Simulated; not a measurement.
# EuCuO2 (NaFeO2 type): bands and what follows from them, part 2 of 2

Aim: the bands of EuCuO2 (NaFeO2 type) near the Fermi level, with what follows from them: effective masses.

DFT PBE+U (U_eff = 5 eV on Eu 4f), scalar-relativistic, plane waves, PAW.

## (3) Levels about the band edges

Contents of input.yaml:

```yaml
crystal:
  lattice:
    - [1.7283740407, 0.9978772177, 6.2746573117]
    - [-1.7283740407, 0.9978772177, 6.2746573117]
    - [0.0, -1.9957544353, 6.2746573117]
  atoms:
    - { symbol: Cu, position: [0.5, 0.5, 0.5] }
    - { symbol: Eu, position: [0.0, 0.0, 0.0], spin: 6.55 }
    - { symbol: O, position: [0.2667, 0.2667, 0.2667] }
    - { symbol: O, position: [0.7333, 0.7333, 0.7333] }
basis:
  ecutwfc: 420
  ecutrho_ratio: 4
kpoints:
  mp_grid: { grid: [10, 10, 10] }
hamiltonian:
  xc: pbe
  hubbard: { sites: [{ species: Eu, l: f, u_eff: 5.0 }] }
scf:
  occupations: { method: gaussian, width: 0.05 }
  lower_state_search: "off"
output:
  forces: true
  stress: true
  eigenvalues: true
  populations: true
  hubbard: { sites: [{ species: Eu, l: f }] }
  eigenstates:
    kpoints:
      - [0.0, 0.0, -0.5]
      - [0.003300951, -0.003300951, -0.5]
      - [-0.003300951, 0.003300951, -0.5]
      - [0.001905805, 0.001905805, -0.50381161]
      - [-0.001905805, -0.001905805, -0.49618839]
      - [0.011983713, 0.011983713, -0.488016287]
      - [-0.011983713, -0.011983713, -0.511983713]
      - [0.003681733, -0.000986517, -0.502695215]
      - [-0.003681733, 0.000986517, -0.497304785]
      - [0.01080789, 0.00613964, -0.491526235]
      - [-0.01080789, -0.00613964, -0.508473765]
      - [0.009821372, 0.009821372, -0.494221451]
      - [-0.009821372, -0.009821372, -0.505778549]
      - [0.009924922, 0.006113312, -0.495281834]
      - [-0.009924922, -0.006113312, -0.504718166]
      - [0.0, 0.0, 0.0]
      - [0.003300951, -0.003300951, 0.0]
      - [-0.003300951, 0.003300951, 0.0]
      - [0.001905805, 0.001905805, -0.00381161]
      - [-0.001905805, -0.001905805, 0.00381161]
      - [0.011983713, 0.011983713, 0.011983713]
      - [-0.011983713, -0.011983713, -0.011983713]
      - [0.003681733, -0.000986517, -0.002695215]
      - [-0.003681733, 0.000986517, 0.002695215]
      - [0.01080789, 0.00613964, 0.008473765]
      - [-0.01080789, -0.00613964, -0.008473765]
      - [0.009821372, 0.009821372, 0.005778549]
      - [-0.009821372, -0.009821372, -0.005778549]
      - [0.009924922, 0.006113312, 0.004718166]
      - [-0.009924922, -0.006113312, -0.004718166]
    de_dk: true
    e_range: [-0.6885415971902, 0.6499916485466]
magnetization:
  spin_polarized: true
checkpoint:
  read: start.run
  write: ck
  compress: false
  write_wavefunctions: false
  write_every: 100000
```

The run starts from a saved state of the same cell, the folder start.run.

On the command line:

```sh
$ dft run input.yaml --threads 4 --pin off --max-ram 9216MiB --backend cpu --events-out ev --progress --plain --runs-dir out
```

Output:

```text
Warning: RAYON_NUM_THREADS=4 ignored (pool sized by the plan → 4); use --threads N
basis.fft_grid_basis auto: the FFT boxes are laid along the combinations [[1, 0, -1], [0, 1, -1], [0, 0, 1]] of the cell's own vectors, 3.457, 3.457 and 6.584 Å long. The dense box has 24×24×45 points. Along the cell's own vectors, as sized, it would have 45×45×45, 3.52 times as many. Of the 12 symmetry operations that the crystal satisfies within crystal.symmetry.tolerance (time reversal apart; of a slab, those that keep its plane) the dense box along the cell's own vectors carries 12, and the one as laid loses 8 of those. basis.fft_grid_basis: typed keeps the cell's own vectors: state it where this run's energies or levels are differenced outside the engine with another run's, or held beside a run that keeps those vectors.
Cu: projections on atomic orbitals take those of the free atom [Ne] 3s2 3p6 3d10 4s1, of charge +0.00 (hamiltonian.pseudopotentials.projection_atoms); the dataset's partial waves leave at most 2.0e-6 of an orbital's norm unspanned inside its sphere
Eu: projections on atomic orbitals take those of the free atom [Kr 4d10] 4f7 5s2 5p6 5d0 6s2, of charge +0.00 (hamiltonian.pseudopotentials.projection_atoms); the dataset's partial waves leave at most 1.0e-3 of an orbital's norm unspanned inside its sphere
O: projections on atomic orbitals take those of the free atom [He] 2s2 2p4, of charge +0.00 (hamiltonian.pseudopotentials.projection_atoms); the dataset's partial waves leave at most 1.9e-8 of an orbital's norm unspanned inside its sphere
Engine: dft, aarch64-unknown-linux-gnu
Pseudopotentials: kind: paw
Pseudopotential: Cu, paw, valence charge 19, recommended cutoff 420 eV (normal), Cu.paw
Pseudopotential: Eu, paw, valence charge 17, recommended cutoff 420 eV (normal), Eu.paw
Pseudopotential: O, paw, valence charge 6, recommended cutoff 420 eV (normal), O.paw
Functional definition: PBE
  parameter kappa = 0.804
  parameter beta = 0.06672455060314922
  exchange = pbe_x(kappa = kappa, mu = beta*pi^2/3)
  correlation = pbe_c(beta = beta)
Crystal: 4 atoms, lattice volume = 64.932 Å³
Basis set: ecut = 420 eV, 1245 PW (Γ), FFT grids on a1−a3, a2−a3, a3, exchange–correlation on 48×48×90 points (8 copies of the dense FFT grid, shifted against one another)
Bands: 33, of which v1, the nominal top of the filled ones, is band 24 counted from 1 (23 counted from 0)
Symmetry: 12 space group operations
Space group: R-3m (ITA 166), of the structure as read, at distance tolerance 4.0e-5 Å
Magnetic group: BNS 166.97 (UNI 1327), of the structure as read, at distance tolerance 4.0e-5 Å
k-points: 116 of 1000
Non-local potential: Cu, projectors of the file, l = 0: 3, l = 1: 2, l = 2: 3, l = 3: 1
Non-local potential: Eu, projectors of the file, l = 0: 3, l = 1: 2, l = 2: 2, l = 3: 3
Non-local potential: O, projectors of the file, l = 0: 2, l = 1: 2, l = 2: 1
PAW form: soft (Blöchl's): semilocal exchange-correlation on the pseudo side does not see the compensation charge
PAW one-centre angular grid: Cu, 590 points (default); XC on 64 Gauss nodes
PAW one-centre angular grid: Eu, 590 points (default); XC on 64 Gauss nodes
PAW one-centre angular grid: O, 110 points (default); XC on 64 Gauss nodes
Initial density: read from a saved state, or passed on in memory by an earlier SCF of this step, an earlier step, the calling program or the single point that the run made first
Stability of the state it starts from, as read at its close in the collinear treatment: not read negative (Ritz values of 1 − χ₀K, real part plus size of imaginary part, from 0.68 to 0.80, by its mixing steps under the symmetry group of the SCF that read it); nothing settles its magnetic order
Starting moments: Σ|m| = 6.55 μB on 1 of 4 sites; this step starts from the density that it was given
Initial wavefunctions: pseudopotential atomic-orbital guess
Functional: x = pbe(κ = 0.804, μ = 0.2195149727645171), c = pbe(β = 0.06672455060314922)
iter 1 solved again at ethr=1.43e-8 eV; its pass at ethr=3.10e-3 eV (dr2=6.84e-6 eV) is discarded
SCF iter   1: F=—  HF=-16526.373313 eV  |F-HF|=—  |Δ(HF+E_count)|=         —  Δρ=1.02e-6 (↑1.02e-6 ↓3.83e-7)  dr2=1.29e-9  dr2_m=8.92e-11  M=6.000 μB ∫|m|=6.377 μB  β_m=0.30  ethr=1.43e-8  ⟨swp⟩=4.0  Hψ=53400  notcnv=0
preconditioner: auto → Resta (q_TF=auto, 2.594 Å⁻¹)  ε∞=7.5  [insulator: Δε(μ)=0.139 eV  Ē_g=11.129 eV  σ=0.050 eV  W_gap=0.92  n_scr=22 (ndim 8)  ℏωp=28.4 eV  f_vac=0.024  D(μ)=0.01/eV (n_scr^D=0)  ε∞_Penn≈7.5]
spin=Collinear: Resta preconditioning applied to the charge; magnetization (m = ρ↑ − ρ↓) channel mixes plain (no charge-response kernel on spin).
SCF iter   2: F=—  HF=-16526.373315 eV  |F-HF|=—  |Δ(HF+E_count)|=   1.86e-6  Δρ=8.77e-7 (↑8.77e-7 ↓3.32e-7)  dr2=8.35e-10  dr2_m=7.32e-11  M=6.000 μB ∫|m|=6.377 μB  β_m=0.23  ethr=2.68e-12  ⟨swp⟩=3.5  Hψ=18065  notcnv=0
SCF iter   3: F=—  HF=-16526.373315 eV  |F-HF|=—  |Δ(HF+E_count)|=  9.82e-11  Δρ=3.94e-7 (↑3.94e-7 ↓1.65e-7)  dr2=1.85e-10  dr2_m=1.35e-11  M=6.000 μB ∫|m|=6.377 μB  β_m=0.37  ethr=1.74e-12  ⟨swp⟩=1.0  Hψ=7656  notcnv=0
SCF iter   4: F=—  HF=-16526.373315 eV  |F-HF|=—  |Δ(HF+E_count)|=  1.82e-11  Δρ=2.21e-7 (↑2.21e-7 ↓7.29e-8)  dr2=5.52e-11  dr2_m=4.51e-12  M=6.000 μB ∫|m|=6.377 μB  β_m=0.48  ethr=1.00e-12  ⟨swp⟩=1.0  Hψ=7656  notcnv=0
SCF iter   5: F=-16526.373315 eV  HF=-16526.373315 eV  |F-HF|=3.64e-12  |Δ(HF+E_count)|=  1.46e-11  Δρ=8.30e-8 (↑8.30e-8 ↓3.14e-8)  dr2=7.07e-12  dr2_m=7.30e-13  M=6.000 μB ∫|m|=6.377 μB  ethr=1.00e-12  ⟨swp⟩=5.9  Hψ=37417  notcnv=0
SCF 1 converged in 5 iterations: F = -16526.373315 eV  dr2 = 7.07e-12
NSCF: frozen V_eff on 30 k-points
SCF converged after 5 iterations
Magnetization: 6.0000 μB (27.0000 up, 21.0000 down)
Absolute magnetization: 6.3767 μB (∫|ρ↑−ρ↓|, with the PAW one-centre terms)
Spin contamination: 0.0774 ħ² per cell (⟨S²⟩ above its minimum at these occupations)
Per-site moments (μB) at R_I (Å): [(-0.04003834677345843, 1.1318460034114162), (5.95535391543724, 0.9723382138183675), (-0.06887423228616062, 0.9723382138183678), (-0.06887423228616059, 0.9723382138183675)]
Free energy (F): -16526.373315 eV
Harris-Foulkes:  -16526.373315 eV  (|F-HF|=3.64e-12)
Internal energy: -16526.373300 eV  (E = F + TS)
E sigma→0 (E₀):  -16526.373308 eV
Entropy (-TS):   -0.000015 eV (-0.004 meV/atom)
Fermi energy:    9.187991 eV
--- Per-component energies (eV) ---
  E_band       = -506.734288
  E_kinetic    = 1015.674642
  E_local      = -7517.672606  (includes V_loc(G=0)·N_el)
  E_nonlocal   = 940.941892
  E_hartree    = 3167.722789
  E_xc         = -419.238381
  E_vxc        = -512.378466  (∫ρ·V_xc dr)
  E_hubbard    = 0.556991  (on-site DFT+U / exact-exchange correction)
  E_vhub       = -14.364306  (the Hubbard potential's part of the band-sum identity)
  E_paw        = -8365.469216  (= ΣΔE_a)
  E_vpaw       = -754.386099  (= ΣTr[D̂ρ^β])
  E_aug_tail   = 0.005007  (compensation charges beyond the density's cutoff)
  E_ewald      = -5348.894419
  E_smearing   = -0.000015  (= −TS)
  E_closure    = -0.000000  (closes the sum)
  Σ components = -16526.373315   (vs F -16526.373315, Δ=0.00e0)
--- Forces (eV/Å), atoms counted from 1 ---
  atom   1  Cu    -0.00000000     0.00000000    -0.00000000
  atom   2  Eu    -0.00000000     0.00000000     0.00000000
  atom   3  O      0.00000000    -0.00000000    -0.02594259
  atom   4  O      0.00000000     0.00000000     0.02594259
  max |Σ_I F_I| component: 2.31e-18 eV/Å
--- Stress (GPa, compression-positive) ---
       -0.665899       0.000000       0.000000
        0.000000      -0.665899      -0.000000
        0.000000      -0.000000     -16.392018
  P = ⅓ Tr σ = -5.9079 GPa (-59.079 kbar)
--- Band table (eV; the first three rows and the last of 232) ---
  k-point 0 ↑: bands = ["-101.0871", "-58.5388", "-58.5388", "-58.4963", "-32.1877", "-11.3269", "-10.2492", "-10.2492", "-7.6860", "-6.2880", "4.6400", "4.6414", "4.6414", "4.8751", "4.9868", "5.0746", "5.0746", "6.1600", "6.1600", "6.9550", "8.2944", "8.2944", "8.3380", "8.5547", "8.5547", "8.7895", "8.7895", "9.2380", "9.9460", "14.0305", "14.0305", "14.3305", "14.8683"]
  k-point 1 ↑: bands = ["-101.0871", "-58.5389", "-58.5388", "-58.4963", "-32.1779", "-11.2721", "-10.4777", "-10.2740", "-7.4873", "-6.3835", "4.6248", "4.6543", "4.7136", "4.8344", "4.9943", "5.0764", "5.1625", "6.0872", "6.2558", "7.0607", "7.7740", "8.1606", "8.3899", "8.5478", "8.5894", "8.8300", "8.8398", "9.6758", "9.9699", "13.7360", "14.2190", "14.3409", "14.8907"]
  k-point 2 ↑: bands = ["-101.0871", "-58.5393", "-58.5389", "-58.4963", "-32.1517", "-11.1478", "-10.9315", "-10.3384", "-7.1292", "-6.5927", "4.6146", "4.6852", "4.7580", "4.7642", "5.0218", "5.0867", "5.4518", "6.0972", "6.4439", "7.0118", "7.2298", "7.9109", "8.4336", "8.5886", "8.6597", "8.8889", "8.9011", "9.9385", "10.2873", "13.2604", "14.4061", "14.7392", "15.1671"]
  k-point 115 ↓: bands = ["-101.1362", "-58.5868", "-58.5868", "-58.5441", "-29.5113", "-10.0175", "-8.2251", "-8.2251", "-7.6976", "-5.6950", "5.4698", "5.6229", "6.2724", "6.2724", "7.4524", "7.4524", "8.3843", "8.5541", "8.5541", "8.8818", "8.8818", "10.5316", "13.0272", "13.8330", "14.3532", "14.6317", "14.6317", "14.6435", "14.8138", "14.8138", "14.8676", "14.9262", "14.9262"]
Occupation matrices written to <dir>
--- Löwdin populations: 4 sites ---
  site symbol       q [e]    m [muB]
     0     Cu     18.2859    -0.0354
     1     Eu     16.2995     6.1493
     2      O      6.6290    -0.0736
     3      O      6.6290    -0.0736
  spilling = 0.003264 (of n_electrons = 48.000000)
--- Occupation matrices: 1 shell (run DFT+U table (all-electron-ortho-atomic); ε = 9.38e-5) ---
  Eu1 f_4F: site group D3d (-3m)
  Eu1 f_4F up     Tr n = 6.1203  λ = 0.148 0.994 0.994 0.996 0.996 0.996 0.996  [z3 0.53 (T1u 0.99) A2u(1.00) | 2× z(x2-y2) 0.35 (T1u 0.98) Eu(1.00) | 3× x(x2-3y2) 0.33 (T2u 0.99) Eu(0.67) | y(3x2-y2) 0.53 (A2u 0.99) A2u(1.00)]
  Eu1 f_4F dn     Tr n = 0.0710  λ = 0.001 0.006 0.006 0.008 0.015 0.015 0.022  [z3 0.59 (A2u 1.00) A2u(1.00) | 2× xz2 0.43 (T2u 1.00) Eu(1.00) | x(x2-3y2) 1.00 (T2u 1.00) A1u(1.00) | 2× z(x2-y2) 0.43 (T1u 1.00) Eu(1.00) | y(3x2-y2) 0.59 (T1u 1.00) A2u(1.00)]
  Tr n, λ and their labels are of the run-group-symmetrised matrices; stabiliser: 12 of 24 elements of G0×{1,Θ} (closed), max defect 4.5e-15 at τ = 2.0e-5
```

Wall time 8.1 s (4 threads of Arm Neoverse V2, shared host); peak memory 0.83 GiB.

In short: volume 16.233 Å³/atom, pressure -5.91 GPa, mesh gap 0.14 eV, moments in the atoms' spheres Eu 5.96; O -0.07 μB.

## (4) Masses at the band edges

Effective masses from the curvatures, in electron masses (holes for the valence edge):

```csv
edge,band from the edge,degeneracy,x,y,z,[110],[111]
valence,1,1,5.07,1.79,2.76,2.69,3.61
valence,2,1,1.51,3.39,2.15,2.06,1.54
valence,3,1,10.57,3.81,16.33,5.53,7.15
conduction,1,1,0.25,0.25,0.56,0.25,0.31
```

The edges lie at k = (0.00, 0.00, -0.50) and (0.00, 0.00, 0.00).

## (5) What came out

This closing draws on all 2 parts.

```
                          quantity           value
   mass at the valence edge, x y z  5.07 1.79 2.76
mass at the conduction edge, x y z  0.25 0.25 0.56
```

**Reading.** Electrons are lighter than the top holes: the harmonic means over x, y and z are 0.31 and 2.68. With a Hubbard U or exact exchange the result depends on the state in which the open shell ends, and a lower one can't be excluded. No dispersion term is included, so distances between weakly bound layers or units are the least certain numbers. Spin–orbit coupling is left out, though the cell holds Eu; it splits the 4f levels.
